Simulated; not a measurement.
**Shell filling in a hard-walled sphere of radius 5.3 bohr*, with a point charge of +2 at the centre, N = 30 to 36**

Which level does each new electron take in a hard-walled sphere of radius 5.3 bohr*, with a point charge of +2 at the centre, and at which counts is the dot hardest to charge further? Each count tries a few candidate levels and keeps the lowest.

Program: a radial solver, version 2. Model: non-relativistic spin-polarised Kohn-Sham, r2SCAN, spherically averaged shells. All values are calculated.

## 1. The model

- well: a hard-walled sphere of radius 5.3 bohr*, with a point charge of +2 at the centre
- functional: r2SCAN
- levels: named by radial order: 1s, 1p, 1d, 2s, 1f and so on
- units: effective atomic units, hartree* and bohr*
- configuration carried in: 1s2 1p6 1d10 2s2 1f(up 7, down 2) (N = 29, energy 93.785032)

The runs follow, count by count.

## 2. 30 electrons

Trying: add 1f down. The run's settings:

```ini
kind = hard wall
xc = R2SCAN
radius = 5.3  # bohr
z = 2  # e
electrons = 30
background = 0  # e
configuration = 1s2 1p6 1d10 2s2 1f(up 7, down 3)
```

On the command line:

```
python run_model.py task.json out
```

task.json names the series; the program runs every candidate in turn, and a move starts from the lowest state found so far. In the records, mag is the spin moment and err the last SCF error; their hartree and bohr are effective units.

Results of the run (chosen fields of its result record, rounded):

```text
{
  "status": "converged",
  "energy_total [hartree]": 100.747694,
  "energy_kinetic [hartree]": 24.68534,
  "energy_external [hartree]": -21.2991,
  "energy_hartree [hartree]": 108.3692,
  "energy_xc [hartree]": -11.00772,
  "energy_background [hartree]": 0.0,
  "orbitals [level, occupation, hartree, mean radius in bohr]": [
    ["1s up", 1, 6.55161, 2.92062],
    ["1p up", 3, 6.6662, 3.90238],
    ["1d up", 5, 6.81592, 3.97788],
    ["2s up", 1, 6.69255, 1.91192],
    ["1f up", 7, 7.0278, 4.04571],
    ["1s down", 1, 6.57042, 2.5689],
    ["1p down", 3, 6.70007, 3.88751],
    ["1d down", 5, 6.85267, 3.96807],
    ["2s down", 1, 6.70664, 2.24594],
    ["1f down", 3, 7.06783, 4.03919]
  ],
  "r2_mean [bohr^2]": 15.18089,
  "mag [bohr magneton]": 4,
  "err": 8.7e-07
}
```

Trying: add 1g up. Changed: configuration = 1s2 1p6 1d10 2s2 1f(up 7, down 2) 1g(up 1, down 0).

Result:

```text
{
  "status": "converged",
  "energy_total [hartree]": 100.965765,
  "energy_kinetic [hartree]": 24.97682,
  "energy_external [hartree]": -21.29359,
  "energy_hartree [hartree]": 108.3297,
  "energy_xc [hartree]": -11.0472,
  "energy_background [hartree]": 0.0,
  "orbitals [level, occupation, hartree, mean radius in bohr]": [
    ["1s up", 1, 6.54474, 2.98135],
    ["1p up", 3, 6.65689, 3.90593],
    ["1d up", 5, 6.80613, 3.9802],
    ["2s up", 1, 6.68719, 1.8556],
    ["1f up", 7, 7.01752, 4.04716],
    ["1g up", 1, 7.28706, 4.10809],
    ["1s down", 1, 6.57242, 2.44817],
    ["1p down", 3, 6.70821, 3.8805],
    ["1d down", 5, 6.86207, 3.96332],
    ["2s down", 1, 6.70935, 2.3585],
    ["1f down", 2, 7.07867, 4.03602]
  ],
  "r2_mean [bohr^2]": 15.19293,
  "mag [bohr magneton]": 6,
  "err": 2.3e-07
}
```

Trying: add 1g down. Changed: configuration = 1s2 1p6 1d10 2s2 1f(up 7, down 2) 1g(up 0, down 1).

Result:

```text
{
  "status": "converged",
  "energy_total [hartree]": 101.022824,
  "energy_kinetic [hartree]": 24.97856,
  "energy_external [hartree]": -21.29169,
  "energy_hartree [hartree]": 108.3275,
  "energy_xc [hartree]": -10.99154,
  "energy_background [hartree]": 0.0,
  "orbitals [level, occupation, hartree, mean radius in bohr]": [
    ["1s up", 1, 6.54935, 2.89448],
    ["1p up", 3, 6.66503, 3.90015],
    ["1d up", 5, 6.81497, 3.97628],
    ["2s up", 1, 6.68987, 1.93543],
    ["1f up", 7, 7.02706, 4.04461],
    ["1s down", 1, 6.5679, 2.54928],
    ["1p down", 3, 6.69816, 3.88893],
    ["1d down", 5, 6.85067, 3.969],
    ["2s down", 1, 6.70345, 2.26741],
    ["1f down", 2, 7.06584, 4.03962],
    ["1g down", 1, 7.33953, 4.10318]
  ],
  "r2_mean [bohr^2]": 15.19367,
  "mag [bohr magneton]": 4,
  "err": 2.2e-07
}
```

Trying: move 1f up to 1f down. Changed: configuration = 1s2 1p6 1d10 2s2 1f(up 6, down 4).

Result:

```text
{
  "status": "converged",
  "energy_total [hartree]": 100.778187,
  "energy_kinetic [hartree]": 24.68521,
  "energy_external [hartree]": -21.29852,
  "energy_hartree [hartree]": 108.3687,
  "energy_xc [hartree]": -10.9772,
  "energy_background [hartree]": 0.0,
  "orbitals [level, occupation, hartree, mean radius in bohr]": [
    ["1s up", 1, 6.55645, 2.83891],
    ["1p up", 3, 6.67426, 3.89913],
    ["1d up", 5, 6.82453, 3.97577],
    ["2s up", 1, 6.69541, 1.98972],
    ["1f up", 6, 7.037, 4.04433],
    ["1s down", 1, 6.56582, 2.66329],
    ["1p down", 3, 6.69109, 3.89179],
    ["1d down", 5, 6.84278, 3.97092],
    ["2s down", 1, 6.70237, 2.15662],
    ["1f down", 4, 7.05689, 4.04109]
  ],
  "r2_mean [bohr^2]": 15.181,
  "mag [bohr magneton]": 2,
  "err": 9.6e-07
}
```

| candidate | configuration | above the lowest (hartree*) |
| --- | --- | --- |
| add 1f down | 1s2 1p6 1d10 2s2 1f(up 7, down 3) | lowest |
| add 1g up | 1s2 1p6 1d10 2s2 1f(up 7, down 2) 1g(up 1, down 0) | 0.218 |
| add 1g down | 1s2 1p6 1d10 2s2 1f(up 7, down 2) 1g(up 0, down 1) | 0.275 |
| move 1f up to 1f down | 1s2 1p6 1d10 2s2 1f(up 6, down 4) | 0.0305 |

The series goes on from 1s2 1p6 1d10 2s2 1f(up 7, down 3).

From the same record, its empty bound levels (hartree) and its density (bohr, e/bohr³):

```text
empty: [["2p up", 7.6383], ["1g up", 7.2978], ["2d up", 8.039], ["2p down", 7.6558], ["1g down", 7.3414], ["2d down", 8.0643]]
r: [0.1559, 0.4194, 0.6829, 0.9464, 1.21, 1.474, 1.737, 2.001, 2.264, 2.528, 2.791, 3.055, 3.318, 3.582, 3.845, 4.109, 4.372, 4.636, 4.899, 5.163]
n: [1.998, 0.7344, 0.2869, 0.1184, 0.05166, 0.02459, 0.01439, 0.01218, 0.01465, 0.02089, 0.03075, 0.04405, 0.05981, 0.07579, 0.08727, 0.08894, 0.07644, 0.0508, 0.02165, 0.002636]
```

## 3. Electron number 31

Trying: add 1f down. The run's settings:

```ini
kind = hard wall
xc = R2SCAN
radius = 5.3  # bohr
z = 2  # e
electrons = 31
background = 0  # e
configuration = 1s2 1p6 1d10 2s2 1f(up 7, down 4)
```

Results of the run (chosen fields of its result record, rounded):

```text
{
  "status": "converged",
  "energy_total [hartree]": 107.92331,
  "energy_kinetic [hartree]": 25.86407,
  "energy_external [hartree]": -21.76072,
  "energy_hartree [hartree]": 115.282,
  "energy_xc [hartree]": -11.46201,
  "energy_background [hartree]": 0.0,
  "orbitals [level, occupation, hartree, mean radius in bohr]": [
    ["1s up", 1, 6.78042, 2.98258],
    ["1p up", 3, 6.89229, 3.91199],
    ["1d up", 5, 7.04122, 3.98587],
    ["2s up", 1, 6.92164, 1.85896],
    ["1f up", 7, 7.25223, 4.05256],
    ["1s down", 1, 6.79515, 2.73277],
    ["1p down", 3, 6.91707, 3.90177],
    ["1d down", 5, 7.06798, 3.97909],
    ["2s down", 1, 6.93098, 2.09658],
    ["1f down", 4, 7.2813, 4.04799]
  ],
  "r2_mean [bohr^2]": 15.29414,
  "mag [bohr magneton]": 3,
  "err": 8e-07
}
```

Trying: add 1g up. Changed: configuration = 1s2 1p6 1d10 2s2 1f(up 7, down 3) 1g(up 1, down 0).

Result:

```text
{
  "status": "converged",
  "energy_total [hartree]": 108.152186,
  "energy_kinetic [hartree]": 26.15479,
  "energy_external [hartree]": -21.75491,
  "energy_hartree [hartree]": 115.2421,
  "energy_xc [hartree]": -11.48981,
  "energy_background [hartree]": 0.0,
  "orbitals [level, occupation, hartree, mean radius in bohr]": [
    ["1s up", 1, 6.77348, 3.04008],
    ["1p up", 3, 6.88308, 3.91544],
    ["1d up", 5, 7.0315, 3.98816],
    ["2s up", 1, 6.91637, 1.80573],
    ["1f up", 7, 7.242, 4.05401],
    ["1g up", 1, 7.51057, 4.11408],
    ["1s down", 1, 6.79756, 2.61608],
    ["1p down", 3, 6.92473, 3.89557],
    ["1d down", 5, 7.07676, 3.97483],
    ["2s down", 1, 6.93276, 2.20601],
    ["1f down", 3, 7.29134, 4.04508]
  ],
  "r2_mean [bohr^2]": 15.30572,
  "mag [bohr magneton]": 5,
  "err": 2.3e-07
}
```

Trying: add 1g down. Changed: configuration = 1s2 1p6 1d10 2s2 1f(up 7, down 3) 1g(up 0, down 1).

Result:

```text
{
  "status": "converged",
  "energy_total [hartree]": 108.19603,
  "energy_kinetic [hartree]": 26.15593,
  "energy_external [hartree]": -21.75361,
  "energy_hartree [hartree]": 115.2406,
  "energy_xc [hartree]": -11.4469,
  "energy_background [hartree]": 0.0,
  "orbitals [level, occupation, hartree, mean radius in bohr]": [
    ["1s up", 1, 6.77829, 2.95822],
    ["1p up", 3, 6.89114, 3.90987],
    ["1d up", 5, 7.04028, 3.98434],
    ["2s up", 1, 6.919, 1.88082],
    ["1f up", 7, 7.25149, 4.0515],
    ["1s down", 1, 6.79286, 2.71391],
    ["1p down", 3, 6.91532, 3.90299],
    ["1d down", 5, 7.06615, 3.97992],
    ["2s down", 1, 6.92788, 2.11704],
    ["1f down", 3, 7.27944, 4.04839],
    ["1g down", 1, 7.55115, 4.11035]
  ],
  "r2_mean [bohr^2]": 15.30619,
  "mag [bohr magneton]": 3,
  "err": 8.8e-07
}
```

Trying: move 1f up to 1f down. Changed: configuration = 1s2 1p6 1d10 2s2 1f(up 6, down 5).

Result:

```text
{
  "status": "converged",
  "energy_total [hartree]": 107.942963,
  "energy_kinetic [hartree]": 25.86392,
  "energy_external [hartree]": -21.76041,
  "energy_hartree [hartree]": 115.2818,
  "energy_xc [hartree]": -11.4423,
  "energy_background [hartree]": 0.0,
  "orbitals [level, occupation, hartree, mean radius in bohr]": [
    ["1s up", 1, 6.78541, 2.90441],
    ["1p up", 3, 6.90029, 3.90887],
    ["1d up", 5, 7.04977, 3.98382],
    ["2s up", 1, 6.92435, 1.93338],
    ["1f up", 6, 7.26142, 4.05119],
    ["1s down", 1, 6.79031, 2.82127],
    ["1p down", 3, 6.90851, 3.90549],
    ["1d down", 5, 7.05866, 3.98158],
    ["2s down", 1, 6.92744, 2.0125],
    ["1f down", 5, 7.27107, 4.04968]
  ],
  "r2_mean [bohr^2]": 15.29418,
  "mag [bohr magneton]": 1,
  "err": 7.6e-07
}
```

| candidate | configuration | above the lowest (hartree*) |
| --- | --- | --- |
| add 1f down | 1s2 1p6 1d10 2s2 1f(up 7, down 4) | lowest |
| add 1g up | 1s2 1p6 1d10 2s2 1f(up 7, down 3) 1g(up 1, down 0) | 0.229 |
| add 1g down | 1s2 1p6 1d10 2s2 1f(up 7, down 3) 1g(up 0, down 1) | 0.273 |
| move 1f up to 1f down | 1s2 1p6 1d10 2s2 1f(up 6, down 5) | 0.0197 |

Kept: 1s2 1p6 1d10 2s2 1f(up 7, down 4).

## 4. N = 32

Trying: add 1f down. The run's settings:

```ini
kind = hard wall
xc = R2SCAN
radius = 5.3  # bohr
z = 2  # e
electrons = 32
background = 0  # e
configuration = 1s2 1p6 1d10 2s2 1f(up 7, down 5)
```

Results of the run (chosen fields of its result record, rounded):

```text
{
  "status": "converged",
  "energy_total [hartree]": 115.312393,
  "energy_kinetic [hartree]": 27.05374,
  "energy_external [hartree]": -22.22191,
  "energy_hartree [hartree]": 122.4092,
  "energy_xc [hartree]": -11.9286,
  "energy_background [hartree]": 0.0,
  "orbitals [level, occupation, hartree, mean radius in bohr]": [
    ["1s up", 1, 7.00874, 3.04452],
    ["1p up", 3, 7.11799, 3.92143],
    ["1d up", 5, 7.26615, 3.99372],
    ["2s up", 1, 7.15053, 1.80593],
    ["1f up", 7, 7.47634, 4.05927],
    ["1s down", 1, 7.01895, 2.88925],
    ["1p down", 3, 7.13414, 3.91516],
    ["1d down", 5, 7.28353, 3.98953],
    ["2s down", 1, 7.15602, 1.95369],
    ["1f down", 5, 7.49516, 4.05641]
  ],
  "r2_mean [bohr^2]": 15.40224,
  "mag [bohr magneton]": 2,
  "err": 7.2e-07
}
```

Trying: add 1g up. Changed: configuration = 1s2 1p6 1d10 2s2 1f(up 7, down 4) 1g(up 1, down 0).

Result:

```text
{
  "status": "converged",
  "energy_total [hartree]": 115.55128,
  "energy_kinetic [hartree]": 27.34367,
  "energy_external [hartree]": -22.21591,
  "energy_hartree [hartree]": 122.3691,
  "energy_xc [hartree]": -11.94553,
  "energy_background [hartree]": 0.0,
  "orbitals [level, occupation, hartree, mean radius in bohr]": [
    ["1s up", 1, 7.00173, 3.09912],
    ["1p up", 3, 7.10885, 3.9248],
    ["1d up", 5, 7.25649, 3.99597],
    ["2s up", 1, 7.14538, 1.75549],
    ["1f up", 7, 7.46613, 4.06071],
    ["1g up", 1, 7.7338, 4.11992],
    ["1s down", 1, 7.02176, 2.7801],
    ["1p down", 3, 7.14143, 3.9096],
    ["1d down", 5, 7.2918, 3.98568],
    ["2s down", 1, 7.15703, 2.05631],
    ["1f down", 4, 7.50454, 4.05374]
  ],
  "r2_mean [bohr^2]": 15.41333,
  "mag [bohr magneton]": 4,
  "err": 9.7e-07
}
```

Trying: add 1g down. Changed: configuration = 1s2 1p6 1d10 2s2 1f(up 7, down 4) 1g(up 0, down 1).

Result:

```text
{
  "status": "converged",
  "energy_total [hartree]": 115.582963,
  "energy_kinetic [hartree]": 27.34433,
  "energy_external [hartree]": -22.21508,
  "energy_hartree [hartree]": 122.3681,
  "energy_xc [hartree]": -11.91441,
  "energy_background [hartree]": 0.0,
  "orbitals [level, occupation, hartree, mean radius in bohr]": [
    ["1s up", 1, 7.00672, 3.02189],
    ["1p up", 3, 7.11685, 3.91943],
    ["1d up", 5, 7.26521, 3.99226],
    ["2s up", 1, 7.14793, 1.8262],
    ["1f up", 7, 7.47559, 4.05824],
    ["1s down", 1, 7.01685, 2.87189],
    ["1p down", 3, 7.13251, 3.9162],
    ["1d down", 5, 7.28183, 3.99025],
    ["2s down", 1, 7.15299, 1.97243],
    ["1f down", 4, 7.49343, 4.05678],
    ["1g down", 1, 7.76331, 4.11726]
  ],
  "r2_mean [bohr^2]": 15.41361,
  "mag [bohr magneton]": 2,
  "err": 7.7e-07
}
```

Trying: move 1f up to 1f down. Changed: configuration = 1s2 1p6 1d10 2s2 1f(up 6, down 6).

Result:

```text
{
  "status": "converged",
  "energy_total [hartree]": 115.321922,
  "energy_kinetic [hartree]": 27.05363,
  "energy_external [hartree]": -22.22178,
  "energy_hartree [hartree]": 122.4091,
  "energy_xc [hartree]": -11.91902,
  "energy_background [hartree]": 0.0,
  "orbitals [level, occupation, hartree, mean radius in bohr]": [
    ["1s up", 1, 7.01388, 2.96977],
    ["1p up", 3, 7.12593, 3.91843],
    ["1d up", 5, 7.27466, 3.99172],
    ["2s up", 1, 7.1531, 1.87707],
    ["1f up", 6, 7.4855, 4.05791],
    ["1s down", 1, 7.01388, 2.96977],
    ["1p down", 3, 7.12593, 3.91843],
    ["1d down", 5, 7.27466, 3.99172],
    ["2s down", 1, 7.1531, 1.87707],
    ["1f down", 6, 7.4855, 4.05791]
  ],
  "r2_mean [bohr^2]": 15.40224,
  "mag [bohr magneton]": 0,
  "err": 9.6e-07
}
```

| candidate | configuration | above the lowest (hartree*) |
| --- | --- | --- |
| add 1f down | 1s2 1p6 1d10 2s2 1f(up 7, down 5) | lowest |
| add 1g up | 1s2 1p6 1d10 2s2 1f(up 7, down 4) 1g(up 1, down 0) | 0.239 |
| add 1g down | 1s2 1p6 1d10 2s2 1f(up 7, down 4) 1g(up 0, down 1) | 0.271 |
| move 1f up to 1f down | 1s2 1p6 1d10 2s2 1f(up 6, down 6) | 0.00953 |

Lowest: 1s2 1p6 1d10 2s2 1f(up 7, down 5).

## 5. 33 electrons

Trying: add 1f down. The run's settings:

```ini
kind = hard wall
xc = R2SCAN
radius = 5.3  # bohr
z = 2  # e
electrons = 33
background = 0  # e
configuration = 1s2 1p6 1d10 2s2 1f(up 7, down 6)
```

Results of the run (chosen fields of its result record, rounded):

```text
{
  "status": "converged",
  "energy_total [hartree]": 122.915336,
  "energy_kinetic [hartree]": 28.25438,
  "energy_external [hartree]": -22.68261,
  "energy_hartree [hartree]": 129.7504,
  "energy_xc [hartree]": -12.40678,
  "energy_background [hartree]": 0.0,
  "orbitals [level, occupation, hartree, mean radius in bohr]": [
    ["1s up", 1, 7.23657, 3.10564],
    ["1p up", 3, 7.34331, 3.93071],
    ["1d up", 5, 7.49073, 4.00142],
    ["2s up", 1, 7.37924, 1.75362],
    ["1f up", 7, 7.70012, 4.06583],
    ["1s down", 1, 7.24185, 3.03427],
    ["1p down", 3, 7.35122, 3.9278],
    ["1d down", 5, 7.49922, 3.99947],
    ["2s down", 1, 7.38166, 1.8215],
    ["1f down", 6, 7.70929, 4.06449]
  ],
  "r2_mean [bohr^2]": 15.50563,
  "mag [bohr magneton]": 1,
  "err": 9.1e-07
}
```

Trying: add 1g up. Changed: configuration = 1s2 1p6 1d10 2s2 1f(up 7, down 5) 1g(up 1, down 0).

Result:

```text
{
  "status": "converged",
  "energy_total [hartree]": 123.163558,
  "energy_kinetic [hartree]": 28.54346,
  "energy_external [hartree]": -22.67651,
  "energy_hartree [hartree]": 129.7101,
  "energy_xc [hartree]": -12.41351,
  "energy_background [hartree]": 0.0,
  "orbitals [level, occupation, hartree, mean radius in bohr]": [
    ["1s up", 1, 7.22949, 3.15758],
    ["1p up", 3, 7.33423, 3.934],
    ["1d up", 5, 7.48112, 4.00365],
    ["2s up", 1, 7.37421, 1.70574],
    ["1f up", 7, 7.68994, 4.06728],
    ["1g up", 1, 7.95676, 4.12563],
    ["1s down", 1, 7.24504, 2.93516],
    ["1p down", 3, 7.35822, 3.92277],
    ["1d down", 5, 7.50707, 3.99596],
    ["2s down", 1, 7.38201, 1.91466],
    ["1f down", 5, 7.71812, 4.06203]
  ],
  "r2_mean [bohr^2]": 15.51624,
  "mag [bohr magneton]": 3,
  "err": 9.2e-07
}
```

Trying: add 1g down. Changed: configuration = 1s2 1p6 1d10 2s2 1f(up 7, down 5) 1g(up 0, down 1).

Result:

```text
{
  "status": "converged",
  "energy_total [hartree]": 123.18398,
  "energy_kinetic [hartree]": 28.54378,
  "energy_external [hartree]": -22.67603,
  "energy_hartree [hartree]": 129.7096,
  "energy_xc [hartree]": -12.39338,
  "energy_background [hartree]": 0.0,
  "orbitals [level, occupation, hartree, mean radius in bohr]": [
    ["1s up", 1, 7.23465, 3.08468],
    ["1p up", 3, 7.34219, 3.92881],
    ["1d up", 5, 7.4898, 4.00003],
    ["2s up", 1, 7.37667, 1.77235],
    ["1f up", 7, 7.69937, 4.06485],
    ["1s down", 1, 7.23992, 3.01882],
    ["1p down", 3, 7.3497, 3.9287],
    ["1d down", 5, 7.49763, 4.0001],
    ["2s down", 1, 7.37868, 1.83813],
    ["1f down", 5, 7.70767, 4.06482],
    ["1g down", 1, 7.97589, 4.12394]
  ],
  "r2_mean [bohr^2]": 15.51639,
  "mag [bohr magneton]": 1,
  "err": 9.9e-07
}
```

| candidate | configuration | above the lowest (hartree*) |
| --- | --- | --- |
| add 1f down | 1s2 1p6 1d10 2s2 1f(up 7, down 6) | lowest |
| add 1g up | 1s2 1p6 1d10 2s2 1f(up 7, down 5) 1g(up 1, down 0) | 0.248 |
| add 1g down | 1s2 1p6 1d10 2s2 1f(up 7, down 5) 1g(up 0, down 1) | 0.269 |

Kept: 1s2 1p6 1d10 2s2 1f(up 7, down 6).

From the same record, its empty bound levels (hartree) and its density (bohr, e/bohr³):

```text
empty: [["2p up", 8.3308], ["1g up", 7.9675], ["2d up", 8.7307], ["2p down", 8.3347], ["1g down", 7.9775], ["2d down", 8.7365]]
r: [0.1575, 0.421, 0.6844, 0.9478, 1.211, 1.475, 1.738, 2.002, 2.265, 2.529, 2.792, 3.055, 3.319, 3.582, 3.846, 4.109, 4.373, 4.636, 4.9, 5.163]
n: [1.982, 0.729, 0.2849, 0.1176, 0.05124, 0.0242, 0.01389, 0.01154, 0.0139, 0.02017, 0.03041, 0.04464, 0.06225, 0.08086, 0.09559, 0.09982, 0.08778, 0.0596, 0.02569, 0.003169]
```

## 6. 34 electrons

Trying: add 1f down. The run's settings:

```ini
kind = hard wall
xc = R2SCAN
radius = 5.3  # bohr
z = 2  # e
electrons = 34
background = 0  # e
configuration = 1s2 1p6 1d10 2s2 1f14
```

Results of the run (chosen fields of its result record, rounded):

```text
{
  "status": "converged",
  "energy_total [hartree]": 130.732426,
  "energy_kinetic [hartree]": 29.46602,
  "energy_external [hartree]": -23.14279,
  "energy_hartree [hartree]": 137.3052,
  "energy_xc [hartree]": -12.89599,
  "energy_background [hartree]": 0.0,
  "orbitals [level, occupation, hartree, mean radius in bohr]": [
    ["1s up", 1, 7.46392, 3.16531],
    ["1p up", 3, 7.56828, 3.93981],
    ["1d up", 5, 7.71499, 4.00897],
    ["2s up", 1, 7.60776, 1.70262],
    ["1f up", 7, 7.92361, 4.07227],
    ["1s down", 1, 7.46392, 3.16531],
    ["1p down", 3, 7.56828, 3.93981],
    ["1d down", 5, 7.71499, 4.00897],
    ["2s down", 1, 7.60776, 1.70262],
    ["1f down", 7, 7.92361, 4.07227]
  ],
  "r2_mean [bohr^2]": 15.6047,
  "mag [bohr magneton]": 0,
  "err": 9.9e-08
}
```

Trying: add 1g up. Changed: configuration = 1s2 1p6 1d10 2s2 1f(up 7, down 6) 1g(up 1, down 0).

Result:

```text
{
  "status": "converged",
  "energy_total [hartree]": 130.989423,
  "energy_kinetic [hartree]": 29.7542,
  "energy_external [hartree]": -23.13664,
  "energy_hartree [hartree]": 137.2649,
  "energy_xc [hartree]": -12.89307,
  "energy_background [hartree]": 0.0,
  "orbitals [level, occupation, hartree, mean radius in bohr]": [
    ["1s up", 1, 7.45677, 3.21475],
    ["1p up", 3, 7.55925, 3.94304],
    ["1d up", 5, 7.70541, 4.01118],
    ["2s up", 1, 7.60286, 1.65719],
    ["1f up", 7, 7.91344, 4.07372],
    ["1g up", 1, 8.17944, 4.13121],
    ["1s down", 1, 7.46745, 3.07753],
    ["1p down", 3, 7.57503, 3.93521],
    ["1d down", 5, 7.7225, 4.00575],
    ["2s down", 1, 7.60757, 1.78494],
    ["1f down", 6, 7.93199, 4.07]
  ],
  "r2_mean [bohr^2]": 15.61484,
  "mag [bohr magneton]": 2,
  "err": 2e-07
}
```

Trying: add 1g down. Changed: configuration = 1s2 1p6 1d10 2s2 1f(up 7, down 6) 1g(up 0, down 1).

Result:

```text
{
  "status": "converged",
  "energy_total [hartree]": 130.999326,
  "energy_kinetic [hartree]": 29.75432,
  "energy_external [hartree]": -23.13643,
  "energy_hartree [hartree]": 137.2647,
  "energy_xc [hartree]": -12.88327,
  "energy_background [hartree]": 0.0,
  "orbitals [level, occupation, hartree, mean radius in bohr]": [
    ["1s up", 1, 7.46209, 3.14593],
    ["1p up", 3, 7.56718, 3.93801],
    ["1d up", 5, 7.71406, 4.00765],
    ["2s up", 1, 7.60522, 1.7199],
    ["1f up", 7, 7.92286, 4.07132],
    ["1s down", 1, 7.46214, 3.15194],
    ["1p down", 3, 7.56684, 3.94057],
    ["1d down", 5, 7.71349, 4.00952],
    ["2s down", 1, 7.60483, 1.71701],
    ["1f down", 6, 7.9221, 4.07256],
    ["1g down", 1, 8.18877, 4.1304]
  ],
  "r2_mean [bohr^2]": 15.6149,
  "mag [bohr magneton]": 0,
  "err": 9.3e-07
}
```

| candidate | configuration | above the lowest (hartree*) |
| --- | --- | --- |
| add 1f down | 1s2 1p6 1d10 2s2 1f14 | lowest |
| add 1g up | 1s2 1p6 1d10 2s2 1f(up 7, down 6) 1g(up 1, down 0) | 0.257 |
| add 1g down | 1s2 1p6 1d10 2s2 1f(up 7, down 6) 1g(up 0, down 1) | 0.267 |

The series goes on from 1s2 1p6 1d10 2s2 1f14.

[end of part 1 of 2]
